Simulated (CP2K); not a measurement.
**IPEA1-xTB run of GeH2O (SMILES [O]=[GeH2])**

Aim: the vertical ionisation energy of GeH2O at IPEA1-xTB, from 2 runs. 

The calculation is run with CP2K 2026.2.

3 further runs of the same task are left out: 1 that didn't finish, 2 set aside as unsound or not needed.

### 1 Starting point

GeH2O: 4 atoms, total charge 0, spin state singlet. SMILES: `[O]=[GeH2]`. Geometry: a GFN2-xTB relaxation, a rough one for these elements and not checked as a minimum.

Bond lengths: O1–Ge2 1.574 Å, Ge2–H3 1.525 Å, Ge2–H4 1.525 Å. Angles: O1–Ge2–H3 124.2°, O1–Ge2–H4 124.2°, H3–Ge2–H4 111.5°.

### 2 Energy and gradient at IPEA1-xTB

Input file calc.inp:

```
&GLOBAL
  PROJECT_NAME calc
  RUN_TYPE ENERGY_FORCE
  PRINT_LEVEL MEDIUM
&END

&FORCE_EVAL
  METHOD Quickstep
  &DFT
    &QS
      METHOD XTB
      EPS_DEFAULT 1.0E-10
      &XTB
        GFN_TYPE TBLITE
        &TBLITE
          METHOD IPEA1
        &END
        CHECK_ATOMIC_CHARGES F
      &END
    &END
    # no periodic images
    &POISSON
      PERIODIC NONE
      POISSON_SOLVER ANALYTIC
    &END
    # SCF settings
    &SCF
      SCF_GUESS ATOMIC
      EPS_SCF 1.0E-07
      MAX_SCF 150
      ADDED_MOS 8
      &DIAGONALIZATION
        ALGORITHM STANDARD
      &END
      &MIXING
        METHOD DIRECT_P_MIXING
        ALPHA 0.4
      &END
      &SMEAR ON
        METHOD FERMI_DIRAC
        ELECTRONIC_TEMPERATURE [K] 300
      &END
    &END
    # extra output
    &PRINT
      &MOMENTS
        PERIODIC F
        REFERENCE COM
        MAX_MOMENT 1
      &END
      &MO ON
        ENERGIES T
        OCCUPATION_NUMBERS T
        NDIGITS 6
        &EACH
          QS_SCF 0
        &END
        ADD_LAST NUMERIC
      &END
      &HIRSHFELD OFF
      &END
    &END
  &END
  # atoms, cell and kinds
  &SUBSYS
    # box in angstrom
    &CELL
      ABC 18.3 17.8 18.3
      PERIODIC NONE
    &END
    &COORD
      O     -0.057340    -0.939430     1.305970
      Ge    -0.001210    -0.020580     0.028630
      H     -1.112200     0.070350    -1.011580
      H      1.170750     0.889670    -0.323020
    &END
    &TOPOLOGY
      &CENTER_COORDINATES
      &END
    &END
  &END
  &PRINT
    &FORCES ON
    &END
  &END
&END
```

Launch:

```
$ OMP_NUM_THREADS=1 cp2k.psmp calc.inp > calc.out
```

Log:

```text
CP2K| version string:                                       CP2K version 2026.2
[...]
 GLOBAL| Method name                                                        CP2K
[...]
 GLOBAL| Run type                                                   ENERGY_FORCE
[...]
                             - Atoms:                                          4
[...]
                             - Spherical basis functions:                     18
[...]
 Number of electrons:                                                         12
[...]
  *** SCF run converged in    18 steps ***
[...]
  Fermi energy:                                                -0.36819685340588
[...]
 TB_DIPOLE| Moment [Debye]          0.07875116       1.28969691      -1.79286851
 TB_DIPOLE| Derivative [a.u.]       0.00000000       0.00000000       0.00000000
[...]
 ENERGY| Total FORCE_EVAL ( QS ) energy [hartree]             -7.997384861416644
 FORCES| Atomic forces [hartree/bohr]
 FORCES|   Atom     x               y               z               |f|
 FORCES|      1 -2.01848144E-03 -3.33620379E-02  4.63929792E-02   5.71787405E-02
 FORCES|      2  2.33817120E-03  3.71054820E-02 -5.15198220E-02   6.35340531E-02
 FORCES|      3  1.27357502E-02  2.78429893E-03  6.41258595E-03   1.45283486E-02
 FORCES|      4 -1.30554400E-02 -6.52774303E-03 -1.28574317E-03   1.46529546E-02
 FORCES| Sum    -3.46944695E-18  1.06685494E-16 -1.38344197E-16
 FORCES| Total atomic force                                       1.74736798E-16
[...]
```

Run time: 0.46 s. Hardware: 1 thread of Arm Neoverse N1, shared host; peak memory 0.14 GiB.

### 3 The doublet cation, same level

Input file qs.inp:

```
&GLOBAL
  PROJECT qs
  RUN_TYPE ENERGY_FORCE
  PRINT_LEVEL MEDIUM
&END GLOBAL
&FORCE_EVAL
  METHOD QS
  &DFT
    CHARGE 1
    MULTIPLICITY 2
    UNRESTRICTED_KOHN_SHAM T
    &QS
      METHOD XTB
      EPS_DEFAULT 1.0E-10
      &XTB
        GFN_TYPE TBLITE
        &TBLITE
          METHOD IPEA1
        &END TBLITE
        CHECK_ATOMIC_CHARGES F
      &END XTB
    &END QS
    &POISSON
      PERIODIC NONE
      POISSON_SOLVER ANALYTIC
    &END POISSON
    &SCF
      SCF_GUESS ATOMIC
      EPS_SCF 1.0E-07
      MAX_SCF 150
      ADDED_MOS 4
      &DIAGONALIZATION
        ALGORITHM STANDARD
      &END DIAGONALIZATION
      &MIXING
        METHOD DIRECT_P_MIXING
        ALPHA 0.4
      &END MIXING
      &SMEAR ON
        METHOD FERMI_DIRAC
        ELECTRONIC_TEMPERATURE [K] 300
      &END SMEAR
    &END SCF
    &PRINT
      &MOMENTS
        PERIODIC F
        REFERENCE COM
        MAX_MOMENT 1
      &END MOMENTS
      &MO ON
        ENERGIES T
        OCCUPATION_NUMBERS T
        NDIGITS 6
        &EACH
          QS_SCF 0
        &END EACH
        ADD_LAST NUMERIC
      &END MO
      &HIRSHFELD OFF
      &END HIRSHFELD
    &END PRINT
  &END DFT
  &SUBSYS
    &CELL
      ABC [angstrom] 18.3 17.8 18.3
      PERIODIC NONE
    &END CELL
    &COORD
      O     -0.057340    -0.939430     1.305970
      Ge    -0.001210    -0.020580     0.028630
      H     -1.112200     0.070350    -1.011580
      H      1.170750     0.889670    -0.323020
    &END COORD
    &TOPOLOGY
      &CENTER_COORDINATES
      &END CENTER_COORDINATES
    &END TOPOLOGY
  &END SUBSYS
  &PRINT
    &FORCES ON
    &END FORCES
  &END PRINT
&END FORCE_EVAL
```

Launch:

```
$ OMP_NUM_THREADS=1 cp2k.psmp -i qs.inp -o qs.out
```

Log:

```text
CP2K| version string:                                       CP2K version 2026.2
[...]
 GLOBAL| Method name                                                        CP2K
[...]
 GLOBAL| Run type                                                   ENERGY_FORCE
[...]
                             - Atoms:                                          4
[...]
                             - Spherical basis functions:                     18
[...]
 Number of electrons:                                                          6
[...]
  *** SCF run converged in    26 steps ***
[...]
  Fermi energy:                                                -0.76291175160271
[...]
 TB_DIPOLE| Moment [Debye]          0.13464972       2.20979813      -3.07210025
 TB_DIPOLE| Derivative [a.u.]       0.00000000       0.00000000       0.00000000
[...]
 ENERGY| Total FORCE_EVAL ( QS ) energy [hartree]             -7.360117437411744
 FORCES| Atomic forces [hartree/bohr]
 FORCES|   Atom     x               y               z               |f|
 FORCES|      1 -1.92067322E-03 -3.15174659E-02  4.38168344E-02   5.40088384E-02
 FORCES|      2  1.68635396E-03  2.60435992E-02 -3.61240880E-02   4.45652620E-02
 FORCES|      3  5.95005169E-03  4.85386226E-03 -2.12107639E-03   7.96630774E-03
 FORCES|      4 -5.71573243E-03  6.20004447E-04 -5.57167005E-03   8.00609204E-03
 FORCES| Sum     6.15826834E-17  9.34582273E-17  1.37043155E-16
 FORCES| Total atomic force                                       1.76939802E-16
[...]
```

Wall time 0.55 s (1 thread of Arm Neoverse N1, shared host); peak memory 0.14 GiB.

### 4 What came out

Level: IPEA1-xTB.

| quantity | value |
| --- | --- |
| singlet GeH2O: total energy | -7.99738 Eh |
| singlet GeH2O: dipole moment (from atomic charges alone) | 2.21 D |
| singlet GeH2O: HOMO energy | -14.22 eV |
| singlet GeH2O: LUMO energy | -9.11 eV |
| singlet GeH2O: HOMO–LUMO gap | 5.11 eV |
| singlet GeH2O: largest force on an atom | 3.267 eV/Å |
| doublet cation: total energy | -7.36012 Eh |
| doublet cation: HOMO energy (highest over α and β) | -21.04 eV |
| doublet cation: LUMO energy (lowest over α and β) | -20.48 eV |
| doublet cation: largest force on an atom | 2.777 eV/Å |
| vertical ionisation energy (to the doublet cation) | 17.341 eV |

The vertical ionisation energy comes to 17.34 eV (1673 kJ/mol). The largest force (singlet GeH2O) is 3.27 eV/Å: the shape isn't a stationary point for this species at this level. xTB total energies overstate such differences by several eV unless an empirical shift is taken off; none is applied here. The dipole (singlet GeH2O) comes from point charges on the atoms alone, without atomic dipoles, so it is partial.
